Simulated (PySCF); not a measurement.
**C2F6 (SMILES FC(F)(F)C(F)(F)F) at 3 levels**

Wanted: a comparison of 3 runs (HF/STO-3G, HF/3-21G, SCS-MP2/6-31G*) of C2F6. Input form: a Python script.

The calculation is run with PySCF 2.14.0.

2 further runs of the same task are left out: 2 set aside as unsound or not needed.

## Step 1: Starting point

C2F6 has 8 atoms, charge 0, and is taken as a singlet. As SMILES, `FC(F)(F)C(F)(F)F`. The shape is that of a PBE0-D4/def2-TZVP optimisation.

Bond lengths: F1–C2 1.325 Å, C2–F3 1.325 Å, C2–F4 1.325 Å, C2–C5 1.549 Å, C5–F6 1.325 Å, C5–F7 1.325 Å, C5–F8 1.325 Å. Some angles: F1–C2–F3 109.1°, F1–C2–F4 109.1°, F1–C2–C5 109.8°, F3–C2–F4 109.1°, F3–C2–C5 109.8°, F4–C2–C5 109.8°, C2–C5–F6 109.8°, C2–C5–F7 109.8°, C2–C5–F8 109.8°, F6–C5–F7 109.1°.

## Step 2: The energy at HF/STO-3G (run 1)

The input, job.py:

```python
# FC(F)(F)C(F)(F)F
from pyscf import gto

mol = gto.Mole()
mol.atom = [
    ('F', (1.065570, -0.767260, 1.152000)),
    ('C', (0.662650, -0.397300, -0.054910)),
    ('F', (1.596070, 0.361280, -0.610920)),
    ('F', (0.478560, -1.476610, -0.801220)),
    ('C', (-0.662670, 0.397270, 0.054890)),
    ('F', (-0.477000, 1.479670, 0.796360)),
    ('F', (-1.068680, 0.762200, -1.152500)),
    ('F', (-1.594500, -0.359250, 0.616310)),
]
mol.max_memory = 1860
mol.basis = 'sto-3g'
mol.verbose = 3
mol.build()

hf = mol.RHF()
hf.conv_tol = 1e-10
hf.kernel()
if not hf.converged:
    hf = hf.newton().run(hf.mo_coeff, hf.mo_occ)

etot = hf.e_tot
print(f'total energy: {etot:.8f} hartree')
```

The run is started by

```sh
$ OMP_NUM_THREADS=1 python job.py
```

The log of the run:

```text
converged SCF energy = -663.039829630365
total energy: -663.03982963 hartree
```

It took 5.1 s on 1 thread of Intel Xeon at 2.50GHz (Skylake/Cascade Lake), shared host; peak memory 0.12 GiB.

## Step 3: The energy at HF/3-21G (run 2)

The input, run.py:

```python
# FC(F)(F)C(F)(F)F
from pyscf import gto

molecule = gto.M(
    atom='''
F        1.065570      -0.767260       1.152000
C        0.662650      -0.397300      -0.054910
F        1.596070       0.361280      -0.610920
F        0.478560      -1.476610      -0.801220
C       -0.662670       0.397270       0.054890
F       -0.477000       1.479670       0.796360
F       -1.068680       0.762200      -1.152500
F       -1.594500      -0.359250       0.616310
''',
    basis='3-21g',
    verbose=3,
    max_memory=1860,
)

mf = molecule.RHF()
mf.conv_tol = 1e-10
mf.kernel()
if not mf.converged:
    mf = mf.newton().run(mf.mo_coeff, mf.mo_occ)

e_final = mf.e_tot
print('Final energy', e_final)
```

The run is started by

```sh
$ OMP_NUM_THREADS=1 python run.py
```

The log of the run:

```text
converged SCF energy = -668.742830796377
Final energy -668.7428307963771
```

Wall time 5.5 s (1 thread of Intel Xeon at 2.50GHz (Skylake/Cascade Lake), shared host); peak memory 0.14 GiB.

## Step 4: The energy at SCS-MP2/6-31G(d) (spherical functions) (run 3)

The input, input.xyz:

```xyz
8

F      1.065570    -0.767260     1.152000
C      0.662650    -0.397300    -0.054910
F      1.596070     0.361280    -0.610920
F      0.478560    -1.476610    -0.801220
C     -0.662670     0.397270     0.054890
F     -0.477000     1.479670     0.796360
F     -1.068680     0.762200    -1.152500
F     -1.594500    -0.359250     0.616310
```

The input, input.py:

```python
from pyscf import gto, scf, mp

system = gto.Mole()
system.atom = 'input.xyz'
system.basis = '6-31g*'
system.max_memory = 1860
system.verbose = 4
system.build()

myscf = scf.RHF(system)
myscf.conv_tol = 1e-10
myscf.kernel()
if not myscf.converged:
    myscf = myscf.newton().run(myscf.mo_coeff, myscf.mo_occ)

pt = mp.MP2(myscf, frozen=8).run()
etot = myscf.e_tot + 1.2 * pt.e_corr_os + pt.e_corr_ss / 3
print('E(%s) = %.9f' % ('SCS-MP2', etot))
```

The run is started by

```sh
$ OMP_NUM_THREADS=1 python input.py
```

The log of the run:

```text
PySCF version 2.14.0

[... 60 lines left out ...]
converged SCF energy = -672.376537418354
[... 1 line left out ...]
******** <class 'pyscf.mp.mp2.RMP2'> ********
nocc = 25, nmo = 104
frozen orbitals 8
E(RMP2) = -673.632824174109  E_corr = -1.25628675575531
E(SCS-RMP2) = -673.575191310355  E_corr = -1.19865389200118
E_corr(same-spin) = -0.356411786429073
E_corr(oppo-spin) = -0.899874969326237
E(SCS-MP2) = -673.575191310
```

It took 12 s on 1 thread of Intel Xeon at 2.50GHz (Skylake/Cascade Lake), shared host; peak memory 0.39 GiB.

## Step 5: All runs side by side

```
run                                 level  frozen core orbitals  energy (Eh)  dipole moment (D) of the reference  HOMO energy (eV)  LUMO energy (eV)  wall time
  1                             HF/STO-3G                     –  -663.039830                                0.00            -10.56             13.68      5.1 s
  2                              HF/3-21G                     –  -668.742831                                0.00            -15.86              7.57      5.5 s
  3  SCS-MP2/6-31G* (spherical functions)                     8  -673.575191                                0.00            -15.91              7.97       12 s
```

## Step 6: What came out

```
                                          quantity          value
                               run 3: total energy  -673.57519 Eh
       run 3: dipole moment (Hartree–Fock density)         0.00 D
        run 3: HOMO energy (Hartree–Fock orbitals)      -15.91 eV
        run 3: LUMO energy (Hartree–Fock orbitals)        7.97 eV
      run 3: HOMO–LUMO gap (Hartree–Fock orbitals)       23.89 eV
run 3: correlation energy (8 core orbitals frozen)    -1198.7 mEh
```

In run 1 the basis is minimal, so the values are rough. All runs together took 23 s, the longest 12 s.
